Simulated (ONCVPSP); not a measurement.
**Pseudopotential generation for Ni: ONCV, PBE**

Aim: build the potential from the settings below, then test how well it stands in for the atom: other configurations, scattering, ghost states and the plane-wave cutoff that it needs.

The numbers are computed with ONCVPSP 4.0.1.1 (patched build) (PBE, scalar-relativistic, spin-unpolarised reference atom).

**1. Settings**

Typed settings, in words:

| Item | Value |
| --- | --- |
| element | nickel (Ni, Z = 28) |
| type | optimised norm-conserving Vanderbilt (ONCV) |
| frozen core | [Ne] |
| valence charge | 18 |
| reference configuration | 3s2 3p6 3d8 4s2 |
| partial waves | 3s+4s: rc 1.25 bohr, ncon 4, nbas 8, qcut 9.1 1/bohr, 2 projectors; 3p: rc 0.40 bohr, ncon 3, nbas 7, qcut 19.2 1/bohr, 2 projectors, debl 0.5 Ha; 3d: rc 1.15 bohr, ncon 4, nbas 8, qcut 15.9 1/bohr, 1 projector |
| local potential | polynomial inside 0.35 bohr (lpopt 1, dvloc0 6 Ha) |
| core correction | polynomial model core, fcfact 0.3 |

The outer shells as boxes (Hund's rule for the drawing; the calculation is spin-unpolarised):

```
[Ne] core
3s [↑↓]
3p [↑↓][↑↓][↑↓]
3d [↑↓][↑↓][↑↓][↑ ][↑ ]
4s [↑↓]
```

**2. Generation**

Ni.dat

```
# ATOM AND REFERENCE CONFIGURATION
# atsym  z   nc   nv     iexc    psfile
  Ni 28.00    3    4        4      upf
#
#   n    l    f
    1    0    2.00
    2    0    2.00
    2    1    6.00
    3    0    2.00
    3    1    6.00
    3    2    8.00
    4    0    2.00
#
# PSEUDOPOTENTIAL AND OPTIMIZATION
# lmax
    2
#
#   l,   rc,      ep,       ncon, nbas, qcut
    0    1.25    0.00    4    8    9.10
    1    0.40    0.00    3    7   19.20
    2    1.15    0.00    4    8   15.90
#
# LOCAL POTENTIAL
# lloc, lpopt,  rc(5),   dvloc0
    4    1    0.35    6.00
#
# VANDERBILT-KLEINMAN-BYLANDER PROJECTORs
# l, nproj, debl
    0    2    2.10
    1    2    0.50
    2    1    1.10
#
# MODEL CORE CHARGE
# icmod, fcfact, rcfact
    1    0.30    0.00
#
# LOG DERIVATIVE ANALYSIS
# epsh1, epsh2, depsh
   -6.00    5.00    0.04
#
# OUTPUT GRID
# rlmax, drl
    6.00    0.01
#
# TEST CONFIGURATIONS
# ncnf
    4
# nvcnf
#   n    l    f
    4
    3    0    2.00
    3    1    6.00
    3    2    8.00
    4    0    1.00
#
    4
    3    0    2.00
    3    1    6.00
    3    2    8.00
    4    0    0.00
#
    4
    3    0    2.00
    3    1    6.00
    3    2    7.00
    4    0    0.00
#
    4
    3    0    2.00
    3    1    5.00
    3    2    8.00
    4    0    2.00
#
```

Launch:

```
$ oncvpsp.x < Ni.dat > Ni.out
```

What the program wrote to Ni.out (without the consistency checks and plot data):

```text
ONCVPSP  (Optimized Norm-Conservinng Vanderbilt PSeudopotential)
scalar-relativistic version 4.0.1.1, modified

#   n    l    f        energy (Ha)
    1    0    2.00    -3.0179302E+02
    2    0    2.00    -3.6081658E+01
    2    1    6.00    -3.1041524E+01
    3    0    2.00    -4.0813551E+00
    3    1    6.00    -2.6234603E+00
    3    2    8.00    -3.2611809E-01
    4    0    2.00    -2.0737762E-01

Reference configufation results
  iterations    31
  all-electron total energy (Ha)   -1.52053716D+03

Begin loop to  construct optimized pseudo wave functions
and semi-local pseudopoentials for all angular momenta

Calculating optimized projector #   1

 for l=   0

    Fraction of norm inside rc  0.948828
    Optimizing pswf for qcut=   9.11 a_B^-1,  ecut=  41.51 Ha
    Residual kinetic energy error=  1.31D-05 Ha

    Energy error per electron        Cutoff
         Ha          eV             Ha
         0.01000     0.27211       14.46
         0.00100     0.02721       29.40
         0.00010     0.00272       36.07
         0.00001     0.00027       45.42

Calculating optimized projector #   2

 for l=   0

    Fraction of norm inside rc  0.039054
    Optimizing pswf for qcut=   9.11 a_B^-1,  ecut=  41.51 Ha
    Residual kinetic energy error=  1.01D-05 Ha

    Energy error per electron        Cutoff
         Ha          eV             Ha
         0.01000     0.27211        8.53
         0.00100     0.02721       24.83
         0.00010     0.00272       34.30
         0.00001     0.00027       42.17

WARNING wellstate: negative energy specified for n= 4 l=  1
WARNING scattering state with energy  0.25000000
WARNING will be used for the first projector

   Wellstate for l =  1  n =  4
     eigenvalue =   0.2500
     asymptotic potential =   0.7500
     half-point radius =  3.4083

Calculating optimized projector #   1

 for l=   1

    Fraction of norm inside rc  0.078347
    Optimizing pswf for qcut=  19.21 a_B^-1,  ecut= 184.47 Ha
    Residual kinetic energy error=  3.15D-01 Ha

    Energy error per electron        Cutoff
         Ha          eV             Ha
         0.01000     0.27211     1166.64
         0.00100     0.02721     1363.61
         0.00010     0.00272     2216.04

Calculating optimized projector #   2

 for l=   1

    Fraction of norm inside rc  0.006673
    Optimizing pswf for qcut=  19.21 a_B^-1,  ecut= 184.47 Ha
    Residual kinetic energy error=  1.78D-02 Ha

    Energy error per electron        Cutoff
         Ha          eV             Ha
         0.01000     0.27211      227.83
         0.00100     0.02721     1472.90
         0.00010     0.00272     1730.12
         0.00001     0.00027     2600.38

Calculating optimized projector #   1

 for l=   2

    Fraction of norm inside rc  0.696700
    Optimizing pswf for qcut=  15.90 a_B^-1,  ecut= 126.34 Ha
    Residual kinetic energy error=  2.67D-07 Ha

    Energy error per electron        Cutoff
         Ha          eV             Ha
         0.01000     0.27211       70.55
         0.00100     0.02721       85.40
         0.00010     0.00272       97.40
         0.00001     0.00027      107.22

Construct Vanderbilt / Kleinmman-Bylander projectors

B matrix Hermiticity error, ll=   0
   1   2    4.1411E-04

  Orthonormal projector coefficients  3.6655E+01  2.6101E+00

B matrix Hermiticity error, ll=   1
   1   2    2.3980E-04

  Orthonormal projector coefficients -6.1173E+02  7.3537E+01

Model core correction analysis
  based on d2Exc/dn_idn_j

d2excae - all-electron derivatives

   -4.337952D-02   -3.999612D-02   -2.827761D-02   -1.322804D-03
   -4.007164D-02   -3.812686D-02   -2.731623D-02   -1.182569D-03
   -2.861617D-02   -2.762396D-02   -2.271557D-02   -8.399471D-04
   -1.577631D-03   -1.486959D-03   -1.166294D-03   -8.463649D-05

d2excps - pseudofunction derivatives with no core correction

   -4.815928D-02   -4.054203D-02   -3.149657D-02   -1.764108D-03
   -4.061759D-02   -3.978754D-02   -2.941184D-02   -1.229063D-03
   -3.183531D-02   -2.971964D-02   -2.483442D-02   -9.529310D-04
   -2.018884D-03   -1.533495D-03   -1.279305D-03   -1.127262D-04

rms 2nd derivative error    1.946433E-03

Polynomial model core charge

d2excps - pseudofunction derivatives with core correction

   -3.890477D-02   -3.651418D-02   -2.921657D-02   -1.182319D-03
   -3.658946D-02   -3.706579D-02   -2.901877D-02   -9.620607D-04
   -2.955479D-02   -2.932644D-02   -2.404249D-02   -8.087300D-04
   -1.437040D-03   -1.266467D-03   -1.135086D-03   -7.647385D-05

rms 2nd derivative error    1.851653E-03

Pseudoatom total energy -169.713272

Diagnostic tests using Vanderbilt-Kleinman-Bylander pseudopotentials
  1 or more projectors used as specified by nproj input data

   l    rcore       rmatch      e in        delta e   norm test  slope test

   0   1.2503915   1.2883561  -4.0813551   0.0000024   1.0001858   1.0001691
   0   1.2503915   1.2883561  -0.2073776   0.0000054   1.0000493   1.0000437

   1   0.4012635   0.4134468  -2.6234603   0.0006352   1.0002727   1.0005309
   1   0.4012635   0.4134468   0.2500000  -0.0033360   1.0014494   1.0014494

   2   1.1568373   1.1919613  -0.3261181  -0.0000037   0.9999992   1.0000112

 Testing for bound ghosts
   n   l    E NL Schr. Eq   E Basis Diag.   E Cutoff

   1   0       -4.081353       -4.081275    168.95
   2   0       -0.207372       -0.047108    168.95

       1                      -29.310041   1850.60  WARNING - GHOST(-)
   2   1       -2.622825       -1.573240   1850.60

   3   2       -0.326122       -0.317337    192.83

 Testing for highly-localized positive-energy ghosts
       l    <radius>/rc     E Basis Diag.   E Cutoff

       0        0.303625        1.782070    168.95  WARNING - GHOST(+)

       1        0.285654      842.400474   1850.60  WARNING - GHOST(+)

Test configuration 0

   n   l     f        eae           eps        diff
   1   0  2.0000 -301.79302479
   2   0  2.0000  -36.08165790
   2   1  6.0000  -31.04152425
   3   0  2.0000   -4.08135507   -4.08135265    2.42D-06
   3   1  6.0000   -2.62346029   -2.62282511    6.35D-04
   3   2  8.0000   -0.32611809   -0.32612175   -3.66D-06
   4   0  2.0000   -0.20737762   -0.20737222    5.40D-06

    Total energies and differences
      AE_ref= -1.52053716D+03  AE_tst= -1.52053716D+03  dif=  0.00D+00
      PS_ref= -1.69713272D+02  PS_tst= -1.69713272D+02  dif=  2.42D-12
      PSP excitation error= -2.42D-12

Test configuration 1

   n   l     f        eae           eps        diff
   1   0  2.0000 -302.12970706
   2   0  2.0000  -36.41105929
   2   1  6.0000  -31.37153017
   3   0  2.0000   -4.41610021   -4.41600720    9.30D-05
   3   1  6.0000   -2.95872329   -2.95803637    6.87D-04
   3   2  8.0000   -0.65871516   -0.65880852   -9.34D-05
   4   0  1.0000   -0.48450941   -0.48446819    4.12D-05

    Total energies and differences
      AE_ref= -1.52053716D+03  AE_tst= -1.52019455D+03  dif=  3.43D-01
      PS_ref= -1.69713272D+02  PS_tst= -1.69370647D+02  dif=  3.43D-01
      PSP excitation error= -1.46D-05

Test configuration 2

   n   l     f        eae           eps        diff
   1   0  2.0000 -302.52322818
   2   0  2.0000  -36.79354193
   2   1  6.0000  -31.75492161
   3   0  2.0000   -4.80484065   -4.80485840   -1.78D-05
   3   1  6.0000   -3.34774717   -3.34711604    6.31D-04
   3   2  8.0000   -1.04241554   -1.04270596   -2.90D-04

    Total energies and differences
      AE_ref= -1.52053716D+03  AE_tst= -1.51955692D+03  dif=  9.80D-01
      PS_ref= -1.69713272D+02  PS_tst= -1.68733020D+02  dif=  9.80D-01
      PSP excitation error= -1.06D-05

Test configuration 3

   n   l     f        eae           eps        diff
   1   0  2.0000 -303.27509033
   2   0  2.0000  -37.56643301
   2   1  6.0000  -32.52586860
   3   0  2.0000   -5.53382286   -5.53721111   -3.39D-03
   3   1  6.0000   -4.06840434   -4.06928909   -8.85D-04
   3   2  7.0000   -1.72953876   -1.72979279   -2.54D-04

    Total energies and differences
      AE_ref= -1.52053716D+03  AE_tst= -1.51818005D+03  dif=  2.36D+00
      PS_ref= -1.69713272D+02  PS_tst= -1.67355702D+02  dif=  2.36D+00
      PSP excitation error= -4.56D-04

Test configuration 4

   n   l     f        eae           eps        diff
   1   0  2.0000 -302.59436246
   2   0  2.0000  -36.77440340
   2   1  6.0000  -31.74610675
   3   0  2.0000   -4.71125229   -4.71632244   -5.07D-03
   3   1  5.0000   -3.24625706   -3.24561758    6.39D-04
   3   2  8.0000   -0.91121179   -0.91229318   -1.08D-03
   4   0  2.0000   -0.55467192   -0.55474625   -7.43D-05

    Total energies and differences
      AE_ref= -1.52053716D+03  AE_tst= -1.51761471D+03  dif=  2.92D+00
      PS_ref= -1.69713272D+02  PS_tst= -1.66790530D+02  dif=  2.92D+00
      PSP excitation error= -2.91D-04
```

Wall time 5.8 s (1 thread of Intel Xeon Platinum 8259CL at 2.50GHz, shared host).

The projector energies used in the p channel were -2.623, 0.250 Ha; the program set a typed value aside.

All-electron and pseudo partial waves u(r) = r·R(r), from the program's wave files:

```csv
r (bohr),3d AE,3d PS
0.062,0.0307,0.0060
0.125,0.1515,0.0464
0.188,0.3255,0.1428
0.250,0.5033,0.2935
0.312,0.6603,0.4813
0.375,0.7873,0.6790
0.438,0.8796,0.8516
0.500,0.9388,0.9743
0.562,0.9711,1.0426
0.625,0.9818,1.0611
0.688,0.9755,1.0427
0.750,0.9573,1.0041
0.812,0.9308,0.9580
0.875,0.8982,0.9109
0.938,0.8621,0.8667
1.000,0.8247,0.8258
1.062,0.7865,0.7867
1.125,0.7479,0.7479
1.188,0.7098,0.7098
1.250,0.6734,0.6734
1.312,0.6383,0.6383
1.375,0.6040,0.6040
1.438,0.5713,0.5713
1.500,0.5407,0.5407
1.562,0.5116,0.5116
1.625,0.4836,0.4836
```

Densities times 4π (e/bohr³); a dash where the program caps the true core:

```csv
r (bohr),pseudo valence,true core,model core
0.062,28.5,–,477.2
0.188,59.29,–,368.1
0.312,48.57,165.6,138.9
0.438,66.63,20.47,20.47
0.562,62.61,2.407,2.407
0.688,42.94,0.2648,0.2648
0.812,25.99,0.02984,0.02984
0.938,15.03,0.003272,0.003272
1.062,8.773,0.0003777,0.0003777
1.188,5.167,4.247e-05,4.247e-05
1.312,3.171,4.976e-06,4.976e-06
1.438,2.02,5.633e-07,5.633e-07
1.562,1.359,1e-07,1e-07
```

**3. The configuration tests of the same run**

Excitation and ionisation energies from 3s2 3p6 3d8 4s2, with the error of the potential.

| valence configuration | charge | ΔE all-electron (eV) | error AE − PS (meV) |
| --- | --- | --- | --- |
| 3s2 3p6 3d8 4s1 | +1 | 9.323 | -0.4 |
| 3s2 3p6 3d8 4s0 | +2 | 26.674 | -0.3 |
| 3s2 3p6 3d7 4s0 | +3 | 64.140 | -12 |
| 3s2 3p5 3d8 4s2 | +1 | 79.524 | -7.9 |

**4. Does it scatter like the atom?**

Taken from the files of the generation run. The phase is arctan(r·R′/R) of the radial function R, unwrapped, with energies in Ha. A pole is an energy at which the radial function vanishes at the test radius. The pseudo phase is shifted by a multiple of π to meet the all-electron one at the reference energy. Levels narrower than the energy grid can be missing from the poles. The last column is the largest difference on the grid between −0.5 and +0.5 Ha.

| channel | radius (bohr) | reference (Ha) | poles AE | poles PS | window around the reference with phases within 0.05 rad (Ha) | largest difference near zero (rad) |
| --- | --- | --- | --- | --- | --- | --- |
| s | 1.27 | -0.21 | -3.44 | -3.44, 1.77 | below 1.5 | 0.001 |
| p | 0.41 | -2.62 | none | none | the whole range | 0.000 |
| d | 1.17 | -0.33 | 1.01 | 1.04 | below 3.4 | 0.002 |

Phases (rad) along the scan:

```csv
E (Ha),d AE,d PS,s AE,s PS
-5.96,1.234,1.234,0.997,0.997
-5.40,1.208,1.209,0.726,0.725
-4.84,1.176,1.177,-0.150,-0.151
-4.28,1.135,1.136,-1.163,-1.163
-3.72,1.079,1.081,-1.490,-1.490
-3.16,0.998,1.000,-1.631,-1.631
-2.60,0.869,0.873,-1.718,-1.718
-2.04,0.639,0.644,-1.787,-1.787
-1.48,0.178,0.185,-1.852,-1.852
-0.92,-0.543,-0.541,-1.923,-1.923
-0.36,-1.080,-1.080,-2.009,-2.009
0.20,-1.357,-1.356,-2.125,-2.125
0.76,-1.517,-1.514,-2.294,-2.296
1.32,-1.628,-1.622,-2.559,-2.576
1.88,-1.721,-1.709,-2.964,-5.912
2.44,-1.811,-1.791,-3.450,-6.530
3.00,-1.913,-1.879,-3.845,-6.949
3.56,-2.045,-1.985,-4.099,-7.216
4.12,-2.240,-2.128,-4.258,-7.383
4.68,-2.556,-2.341,-4.364,-7.493
```

**5. Convergence and ghost test**

From the same output: the cutoffs (Ha) at which the residual kinetic energy of the hardest occupied pseudo-wave falls to 1 and 0.1 mHa per electron are 1364 Ha and 2216 Ha.

The program's own ghost test: GHOST(-) flagged for p at -797.6 eV; GHOST(+) flagged for s at 48.5 eV, p at 22922.9 eV.

Cutoff (Ha) at which the first wave of each channel reaches a given error (Ha per electron):

| error | s | p | d |
| --- | --- | --- | --- |
| 1.0e-02 | 14.5 | 1166.6 | 70.6 |
| 3.2e-03 | 24.9 | 1257.4 | 78.4 |
| 1.0e-03 | 29.4 | 1363.6 | 85.4 |
| 3.2e-04 | 33.0 | 1710.9 | 91.8 |
| 1.0e-04 | 36.1 | 2216.0 | 97.4 |

**6. What came out**

| quantity | value |
| --- | --- |
| cutoffs for 1 and 0.1 mHa per electron, occupied waves | 1364 Ha and 2216 Ha |
| bound ghosts | p at -797.57 eV |
| GHOST(+) flags | s at 48 eV, p at 22923 eV |
| largest miss of a reference level | 17 meV (3p) |
| largest test error (AE − PS) | -12 meV, for 3s2 3p6 3d7 4s0 |
| largest phase difference near zero energy, channels read | 0.002 rad |
| rms error of d²Exc/dn², without and with the model core | 1.95 and 1.85 mHa |
| projector energies reset by the program | p: -2.623, 0.250 Ha |

In words: It has a bound ghost (p), a state that the atom doesn't have, and that rules the file out. Close by lies the frozen 2p level (-844.7 eV). By total energies transferability is good: the largest error is 12 meV on 64.1 eV, for 3s2 3p6 3d7 4s0. Atomic tests can pass in spite of a ghost, since they solve only for the levels asked. By its cutoff, 1364 Ha for the looser tolerance, it is very hard. At the looser tolerance the 3p wave is the slowest; 3d needs 85 Ha. Near zero energy the phases of the channels with partial waves agree within 0.002 rad. The pseudo curves have a pole with no partner nearby in the atom's: s at 1.77 Ha. At positive energy that is a spurious or a displaced resonance. The program also flags highly localised states, GHOST(+) (s, p).
